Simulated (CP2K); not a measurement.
## CdHgS2: one setting at a time in CP2K

Simulated with CP2K 2026.2. This is a test of settings. The cell was built from a prototype and was relaxed with r2SCAN in plane waves (unnamed code). It may be hypothetical. All runs are without spin polarisation.

Space group R3m (No. 160), trigonal; conventional cell a = 4.179 Å, c = 20.408 Å, 25.72 Å³ an atom. Cd has 4 S at 2.55 Å; Hg has 4 S at 2.57 Å; S has 3 Cd at 2.55 Å and 1 Hg at 2.57 Å; S has 1 Cd at 2.55 Å and 3 Hg at 2.57 Å.

The base run uses PBE in the SZV-MOLOPT-SR basis.

```
&GLOBAL
 PROJECT run
 RUN_TYPE ENERGY_FORCE
 PRINT_LEVEL LOW
&END GLOBAL
&FORCE_EVAL
 METHOD QS
 STRESS_TENSOR ANALYTICAL
 &DFT
  BASIS_SET_FILE_NAME BASIS_MOLOPT
  POTENTIAL_FILE_NAME GTH_POTENTIALS
  &QS
   EXTRAPOLATION USE_GUESS
  &END QS
  &MGRID
   CUTOFF 350
   REL_CUTOFF 50
  &END MGRID
  &XC
   &XC_FUNCTIONAL PBE
   &END XC_FUNCTIONAL
  &END XC
  &KPOINTS
   SCHEME MONKHORST-PACK 5 5 5
   SYMMETRY F
   FULL_GRID F
  &END KPOINTS
  &SCF
   ADDED_MOS 10
   EPS_SCF 1e-6
   MAX_SCF 80
   &DIAGONALIZATION
   &END DIAGONALIZATION
   &MIXING
    METHOD BROYDEN_MIXING
    ALPHA 0.3
   &END MIXING
   &SMEAR
    METHOD FERMI_DIRAC
    ELECTRONIC_TEMPERATURE [K] 232
   &END SMEAR
   &PRINT
    &ITERATION_INFO
    &END ITERATION_INFO
   &END PRINT
  &END SCF
  &PRINT
   &BAND_STRUCTURE
    FILE_NAME bands.bs
    ADDED_MOS 6
    &KPOINT_SET
     UNITS B_VECTOR
     SPECIAL_POINT 0.00000000 0.00000000 0.00000000
     NPOINTS 0
    &END KPOINT_SET
    &KPOINT_SET
     UNITS B_VECTOR
     SPECIAL_POINT -0.50000000 -0.50000000 -0.50000000
     NPOINTS 0
    &END KPOINT_SET
    &KPOINT_SET
     UNITS B_VECTOR
     SPECIAL_POINT -0.50000000 -0.18762910 -0.81237090
     NPOINTS 0
    &END KPOINT_SET
    &KPOINT_SET
     UNITS B_VECTOR
     SPECIAL_POINT -0.18762910 0.18762910 -0.50000000
     NPOINTS 0
    &END KPOINT_SET
    &KPOINT_SET
     UNITS B_VECTOR
     SPECIAL_POINT 0.00000000 0.00000000 -0.50000000
     NPOINTS 0
    &END KPOINT_SET
    &KPOINT_SET
     UNITS B_VECTOR
     SPECIAL_POINT 0.00000000 0.34381455 -0.34381455
     NPOINTS 0
    &END KPOINT_SET
    &KPOINT_SET
     UNITS B_VECTOR
     SPECIAL_POINT -0.34381455 0.00000000 -0.65618545
     NPOINTS 0
    &END KPOINT_SET
    &KPOINT_SET
     UNITS B_VECTOR
     SPECIAL_POINT -0.50000000 0.00000000 -0.50000000
     NPOINTS 0
    &END KPOINT_SET
   &END BAND_STRUCTURE
  &END PRINT
 &END DFT
 &SUBSYS
  &CELL
   A 7.21771256 0.00000000 0.00000000
   B 6.00813887 3.99970522 0.00000000
   C 6.00813887 1.81695557 3.56318879
  &END CELL
  &COORD
   SCALED
   Cd 1.00065109 0.00065109 0.00065109
   Hg 0.49968958 0.49968958 0.49968958
   S 0.37392375 0.37392375 0.37392375
   S 0.87573557 0.87573557 0.87573557
  &END COORD
  &KIND Cd
   BASIS_SET SZV-MOLOPT-SR-GTH
   POTENTIAL GTH-PBE
  &END KIND
  &KIND Hg
   BASIS_SET SZV-MOLOPT-SR-GTH
   POTENTIAL GTH-PBE
  &END KIND
  &KIND S
   BASIS_SET SZV-MOLOPT-SR-GTH
   POTENTIAL GTH-PBE
  &END KIND
 &END SUBSYS
 &PRINT
  &STRESS_TENSOR
  &END STRESS_TENSOR
  &FORCES
  &END FORCES
 &END PRINT
&END FORCE_EVAL
```

Command: `cp2k.psmp -i run.inp`. It took 12 s on 2 threads of Arm Neoverse V1, with other jobs on the host, peak memory 0.44 GiB.

It converged with no gap at the points read and a pressure of 0.70 GPa (positive in compression). Pressures on CP2K's grid carry noise of some tenths of a GPa.

Each further run moved one setting: ALPHA (mixing weight); KPOINTS (Monkhorst-Pack mesh); REL_CUTOFF (grid cutoff relative to the Gaussians, in Ry); CUTOFF (density grid cutoff in Ry). Changes are from the base run, which isn't itself converged in every setting; energies of another Hamiltonian, functional, basis or charge aren't compared, and those at a high electronic temperature are mostly its entropy term. CP2K's gap is over the listed points.

```tsv
setting	how it ended	gap change (eV)	energy change (meV/atom)	pressure change (GPa)	time (s)
ALPHA = 0.6	converged	0.00	0.0	0.00	9.7
KPOINTS = 3x3x3	converged	0.00	50.4	0.40	11
REL_CUTOFF = 80	converged	0.00	0.0	0.00	17
CUTOFF = 120	converged	0.00	-20.8	0.59	8.8
CUTOFF = 280	converged	0.00	0.0	0.00	13
KPOINTS = 1x1x1 (poor on purpose)	converged	0.00	3576.1	29.01	22
```

ALPHA = 0.6 changes nothing that matters here. REL_CUTOFF = 80 changes nothing that matters here. CUTOFF = 280 changes nothing that matters here.

Spin-orbit coupling is left out; in compounds of Pb, Bi, Tl or Hg it can lower a gap by up to about 1 eV, split its edges or invert the bands.
